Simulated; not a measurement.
**C2H6BN: two geometries relaxed**

Aim: relax the geometries before and after the reaction (insertion), and see whether they are two minima and how far apart in energy. Meant to form: B1–N5, H2–C6; to break: B1–H2. The start is a guess near the saddle point, from which both ends are pulled out.

Program: an electronic-structure code. Level of theory: UKS LDA/def2-SVP. These are calculated values, not measurements.

### Step 1. The system as given

Bond lengths: B1–H2 1.263 Å, B1–H3 1.171 Å, B1–H4 1.171 Å, B1–N5 1.731 Å, B1–C6 1.846 Å, N5–C6 1.193 Å, C6–C7 1.459 Å, C7–H8 1.091 Å, C7–H9 1.090 Å, C7–H10 1.092 Å. Angles (14 of 20 angles, heavy atoms first): N5–B1–C6 38.8°, B1–N5–C6 75.8°, B1–C6–N5 65.4°, B1–C6–C7 146.6°, N5–C6–C7 148.0°, H2–B1–N5 94.4°, H2–B1–C6 55.6°, H3–B1–N5 107.2°, H3–B1–C6 117.6°, H4–B1–N5 107.4°, H4–B1–C6 117.2°, C6–C7–H8 110.1°, C6–C7–H9 110.6°, C6–C7–H10 108.7°.

Structure file:

```xyz
10

B     0.0218   -1.6373    0.1058
H    -0.8493   -0.7227    0.1340
H     0.1199   -2.1273    1.1645
H    -0.0721   -2.2464   -0.8904
N     1.3528   -0.5458   -0.0788
C     0.3953    0.1651   -0.0398
C    -0.1429    1.5198   -0.0900
H    -0.6269    1.7661    0.8565
H    -0.8763    1.6115   -0.8914
H     0.6778    2.2170   -0.2706
```

### Step 2. A restrained relaxation towards end A

Springs on the bonds that form and break draw the guess towards this end; the thresholds are loose.

File input.yaml:

```yaml
crystal:
  periodic: [false, false, false]
  atoms:
    - { symbol: B, position_ang: [0.0218, -1.6373, 0.1058] }
    - { symbol: H, position_ang: [-0.8493, -0.7227, 0.134] }
    - { symbol: H, position_ang: [0.1199, -2.1273, 1.1645] }
    - { symbol: H, position_ang: [-0.0721, -2.2464, -0.8904] }
    - { symbol: "N", position_ang: [1.3528, -0.5458, -0.0788] }
    - { symbol: C, position_ang: [0.3953, 0.1651, -0.0398] }
    - { symbol: C, position_ang: [-0.1429, 1.5198, -0.09] }
    - { symbol: H, position_ang: [-0.6269, 1.7661, 0.8565] }
    - { symbol: H, position_ang: [-0.8763, 1.6115, -0.8914] }
    - { symbol: H, position_ang: [0.6778, 2.217, -0.2706] }
magnetization:
  spin_polarized: true
basis:
  gaussian: { orbitals: def2-SVP }
hamiltonian:
  xc: lda
relax:
  f_tol: 0.15
  max_steps: 25
  restrain:
    - { distance: [0, 4], at: 2.85, k: 30.0 }
    - { distance: [1, 5], at: 2.37, k: 30.0 }
    - { distance: [0, 1], at: 1.15, k: 30.0 }
```

On the command line:

```bash
$ dft run input.yaml --threads 2 --pin off --max-ram 3072MiB --backend cpu --events-out ev --progress --plain --runs-dir out
```

Standard output (excerpt; [...] marks lines left out):

```text
Warning: RAYON_NUM_THREADS=2 ignored (pool sized by the plan → 2); use --threads N
[...]
Functional definition: SPW92
[...]
990 factors; their error is unknown
[...]
mean field -4292.43807788 eV, -157.7441898430 hartree, gradient 2.2e-5 eV, S^2 0.000000; 0 other end points of the search recorded, 0 dependent functions left out
[...]
reference -4292.43811106 eV, -157.7441910623 hartree; 15, 15 occupied and 71, 71 virtual orbitals, 990 factors
relax step   1: F+E_penalty+E_count = -4292.43807788 eV  Δ(F+E_penalty+E_count) = +0.000e0 eV  max|allowed force component| = 1.740e0 eV/Å  E_restraint = 29.33620931 eV  max|allowed force component, restraints' pulls added| = 2.678e1 eV/Å  Δτ_max = 0.0000 Å  (29 SCF iters, accepted)
[...]
relax step   6: F+E_penalty+E_count = -4291.69106969 eV  Δ(F+E_penalty+E_count) = -4.738e-2 eV  max|allowed force component| = 6.867e-1 eV/Å  E_restraint = 0.01912731 eV  max|allowed force component, restraints' pulls added| = 4.540e-1 eV/Å  Δτ_max = 0.1904 Å  (34 SCF iters, accepted)
[...]
relax step   7: F+E_penalty+E_count = -4291.70629270 eV  Δ(F+E_penalty+E_count) = -1.522e-2 eV  max|allowed force component| = 8.651e-1 eV/Å  E_restraint = 0.01815332 eV  max|allowed force component, restraints' pulls added| = 9.584e-2 eV/Å  Δτ_max = 0.0464 Å  (30 SCF iters, accepted)
  distance B 0 - N 4 = 2.8348 Å
  distance H 1 - C 5 = 2.3776 Å
  distance B 0 - H 1 = 1.1804 Å
990 factors; their error is unknown
[...]
mean field -4291.70629270 eV, -157.7172972336 hartree, gradient 2.5e-5 eV, S^2 0.000000; 1 other end points of the search recorded, 0 dependent functions left out
[...]
reference -4291.70632543 eV, -157.7172984363 hartree; 15, 15 occupied and 71, 71 virtual orbitals, 990 factors
Total energy: -4291.70632543 eV, -157.7172984363 hartree
Atom 0 at    -0.429764    -1.806265     0.166539 Å, force     0.865137    -0.562113    -0.052173 eV/Å
Atom 1 at    -1.009911    -0.778337     0.160501 Å, force    -0.678163     0.685492     0.026777 eV/Å
Atom 2 at    -0.062828    -2.281687     1.225761 Å, force    -0.000383     0.010721    -0.011450 eV/Å
Atom 3 at    -0.277459    -2.415507    -0.876676 Å, force     0.001491     0.012300     0.009609 eV/Å
Atom 4 at     1.881897    -0.200841    -0.172332 Å, force    -0.436000    -0.258928     0.060620 eV/Å
Atom 5 at     0.960476     0.519970    -0.130636 Å, force     0.283768     0.127420    -0.036670 eV/Å
Atom 6 at    -0.059108     1.536171    -0.099675 Å, force    -0.023198     0.076740    -0.003362 eV/Å
Atom 7 at    -0.603800     1.509036     0.867034 Å, force    -0.015472    -0.013006     0.004644 eV/Å
Atom 8 at    -0.793120     1.372816    -0.915920 Å, force    -0.018125    -0.012067    -0.001547 eV/Å
Atom 9 at     0.393716     2.544645    -0.224797 Å, force     0.020945    -0.066560     0.003553 eV/Å
Dipole moment:    -0.486313     0.647680     0.003650 e Å
```

It took 5 s on 2 threads of INTEL XEON PLATINUM 8581C at 2.10GHz (Emerald Rapids), shared host; peak memory 0.16 GiB.

Relaxation path:

```csv
step,energy from step 1 (eV),largest force component (eV/Å)
1,0.0000,1.7396
2,0.3801,1.9792
3,0.7567,1.6626
4,1.0108,2.1194
5,0.7944,1.2931
6,0.7470,0.6867
7,0.7318,0.8651
```

Step 1 is the start. Energies and forces in the table leave out the springs, which the log lists apart; the run stops on the force with the springs' pull added.

After: Bond lengths: B1–H2 1.180 Å, B1–H3 1.218 Å, B1–H4 1.218 Å, N5–C6 1.171 Å, C6–C7 1.440 Å, C7–H8 1.110 Å, C7–H9 1.110 Å, C7–H10 1.113 Å. Angles: H2–B1–H3 119.5°, H2–B1–H4 119.5°, H3–B1–H4 120.8°, N5–C6–C7 173.1°, C6–C7–H8 110.4°, C6–C7–H9 110.4°, C6–C7–H10 110.4°, H8–C7–H9 108.2°, H8–C7–H10 108.7°, H9–C7–H10 108.7°.

Pairs that crossed the distance rule for bonds on the way: moved apart B1–N5, B1–C6.

### Step 3. End point A

It starts where the restrained run ended.

File input.yaml:

```yaml
crystal:
  periodic: [false, false, false]
  atoms:
    - { symbol: B, position_ang: [-0.429764, -1.806265, 0.166539] }
    - { symbol: H, position_ang: [-1.009911, -0.778337, 0.160501] }
    - { symbol: H, position_ang: [-0.062828, -2.281687, 1.225761] }
    - { symbol: H, position_ang: [-0.277459, -2.415507, -0.876676] }
    - { symbol: "N", position_ang: [1.881897, -0.200841, -0.172332] }
    - { symbol: C, position_ang: [0.960476, 0.51997, -0.130636] }
    - { symbol: C, position_ang: [-0.059108, 1.536171, -0.099675] }
    - { symbol: H, position_ang: [-0.6038, 1.509036, 0.867034] }
    - { symbol: H, position_ang: [-0.79312, 1.372816, -0.91592] }
    - { symbol: H, position_ang: [0.393716, 2.544645, -0.224797] }
magnetization:
  spin_polarized: true
basis:
  gaussian: { orbitals: def2-SVP }
hamiltonian:
  xc: lda
relax:
  f_tol: 0.03
  max_steps: 50
```

On the command line:

```bash
$ dft run input.yaml --threads 2 --pin off --max-ram 3072MiB --backend cpu --events-out ev --progress --plain --runs-dir out
```

Standard output (excerpt; [...] marks lines left out):

```text
Warning: RAYON_NUM_THREADS=2 ignored (pool sized by the plan → 2); use --threads N
[...]
[... 1 set-up line as earlier in the session ...]
[...]
990 factors; their error is unknown
[...]
mean field -4291.70630609 eV, -157.7172977256 hartree, gradient 1.6e-5 eV, S^2 0.000000; 0 other end points of the search recorded, 0 dependent functions left out
[...]
reference -4291.70633855 eV, -157.7172989188 hartree; 15, 15 occupied and 71, 71 virtual orbitals, 990 factors
relax step   1: F+E_penalty+E_count = -4291.70630609 eV  Δ(F+E_penalty+E_count) = +0.000e0 eV  max|allowed force component| = 8.649e-1 eV/Å  Δτ_max = 0.0000 Å  (28 SCF iters, accepted)
[...]
relax step   5: F+E_penalty+E_count = -4292.33061707 eV  Δ(F+E_penalty+E_count) = -4.625e-2 eV  max|allowed force component| = 1.755e0 eV/Å  Δτ_max = 0.1923 Å  (36 SCF iters, accepted)
[...]
relax step   9: F+E_penalty+E_count = -4292.65456115 eV  Δ(F+E_penalty+E_count) = -4.608e-2 eV  max|allowed force component| = 4.113e-1 eV/Å  Δτ_max = 0.0805 Å  (30 SCF iters, accepted)
[...]
relax step  13: F+E_penalty+E_count = -4292.87647625 eV  Δ(F+E_penalty+E_count) = -7.994e-2 eV  max|allowed force component| = 9.702e-1 eV/Å  Δτ_max = 0.1466 Å  (35 SCF iters, accepted)
[...]
relax step  16: F+E_penalty+E_count = -4293.10127794 eV  Δ(F+E_penalty+E_count) = -1.233e-1 eV  max|allowed force component| = 6.116e-1 eV/Å  Δτ_max = 0.0975 Å  (36 SCF iters, accepted)
[...]
relax step  17: F+E_penalty+E_count = -4293.29621100 eV  Δ(F+E_penalty+E_count) = -1.949e-1 eV  max|allowed force component| = 1.518e0 eV/Å  Δτ_max = 0.1490 Å  (36 SCF iters, accepted)
```

### Step 4. More of the same log: end point A relaxed

The log, continued (excerpt; [...] marks lines left out):

```text
[...]
990 factors; their error is unknown
mean field -4293.64161723 eV, -157.7884190982 hartree, gradient 2.1e-5 eV, S^2 0.000000; 0 other end points of the search recorded, 0 dependent functions left out
[...]
reference -4293.64165048 eV, -157.7884203203 hartree; 15, 15 occupied and 71, 71 virtual orbitals, 990 factors
relax step  18: F+E_penalty+E_count = -4293.64161723 eV  Δ(F+E_penalty+E_count) = -3.454e-1 eV  max|allowed force component| = 1.963e0 eV/Å  Δτ_max = 0.1996 Å  (36 SCF iters, accepted)
[...]
relax step  20: F+E_penalty+E_count = -4294.15794750 eV  Δ(F+E_penalty+E_count) = -2.099e-1 eV  max|allowed force component| = 1.763e0 eV/Å  Δτ_max = 0.1948 Å  (37 SCF iters, accepted)
[...]
relax step  22: F+E_penalty+E_count = -4294.40463127 eV  Δ(F+E_penalty+E_count) = -9.000e-2 eV  max|allowed force component| = 5.205e-1 eV/Å  Δτ_max = 0.1944 Å  (36 SCF iters, accepted)
[...]
Atom 0 at     0.662280    -1.986275     0.067926 Å, force    -0.005098     0.000898    -0.006850 eV/Å
Atom 1 at    -1.818833     0.180890     0.175032 Å, force    -0.002542     0.001127     0.001034 eV/Å
Atom 2 at     1.085874    -2.416172     1.130811 Å, force     0.002778    -0.004263     0.000923 eV/Å
Atom 3 at     0.870182    -2.562987    -0.989675 Å, force    -0.000596    -0.001500    -0.000401 eV/Å
Atom 4 at    -0.055103    -0.845365     0.063151 Å, force     0.011423     0.003253     0.011718 eV/Å
Atom 5 at    -0.707250     0.225497     0.057442 Å, force    -0.004284     0.003148    -0.008302 eV/Å
Atom 6 at    -0.114126     1.578259    -0.097430 Å, force    -0.001976    -0.000089     0.007678 eV/Å
Atom 7 at    -0.352738     2.208723     0.788337 Å, force    -0.002076     0.000721    -0.004245 eV/Å
Atom 8 at    -0.556148     2.098110    -0.976576 Å, force     0.001429    -0.002513    -0.001178 eV/Å
Atom 9 at     0.985962     1.519320    -0.219220 Å, force     0.000944    -0.000782    -0.000376 eV/Å
Dipole moment:    -0.242974     0.553334    -0.012309 e Å
```

Wall time 19 s (2 threads of INTEL XEON PLATINUM 8581C at 2.10GHz (Emerald Rapids), shared host); peak memory 0.16 GiB.

Step by step:

```
step  energy from step 1 (eV)  largest force component (eV/Å)
   1                   0.0000                          0.8649
   2                  -0.1741                          0.6635
   3                  -0.3630                          0.9829
   4                  -0.5781                          0.6775
   5                  -0.6243                          1.7552
   6                  -0.7102                          1.1636
   7                  -0.7433                          2.7143
   8                  -0.9022                          0.3712
   9                  -0.9483                          0.4113
  10                  -1.0194                          0.9870
  11                  -1.0369                          1.1377
  12                  -1.0902                          0.8666
  13                  -1.1702                          0.9702
 14x                  -1.1644                          3.1605
  15                  -1.2717                          0.3828
  16                  -1.3950                          0.6116
  17                  -1.5899                          1.5176
  18                  -1.9353                          1.9630
  19                  -2.2417                          2.1285
  20                  -2.4516                          1.7630
  21                  -2.6083                          0.9141
  22                  -2.6983                          0.5205
  23                  -2.7481                          0.2759
  24                  -2.7534                          0.1510
  25                  -2.7556                          0.0335
  26                  -2.7558                          0.0416
 27x                  -2.7557                          0.0635
  28                  -2.7559                          0.0117
```

Step 1 is the start. 2 steps were tried and not accepted (marked x).

After: Bond lengths: B1–H3 1.222 Å, B1–H4 1.222 Å, B1–N5 1.348 Å, H2–C6 1.119 Å, N5–C6 1.254 Å, C6–C7 1.485 Å, C7–H8 1.113 Å, C7–H9 1.113 Å, C7–H10 1.108 Å. Angles: H3–B1–H4 121.8°, H3–B1–N5 119.0°, H4–B1–N5 119.1°, B1–N5–C6 179.2°, H2–C6–N5 118.8°, H2–C6–C7 116.4°, N5–C6–C7 124.8°, C6–C7–H8 110.3°, C6–C7–H9 110.4°, C6–C7–H10 111.1°, H8–C7–H9 106.2°, H8–C7–H10 109.3°, H9–C7–H10 109.4°.

Pairs that crossed the distance rule for bonds on the way: came closer B1–N5, H2–C6; moved apart B1–H2.

(Part 1 of 2 ends here.)
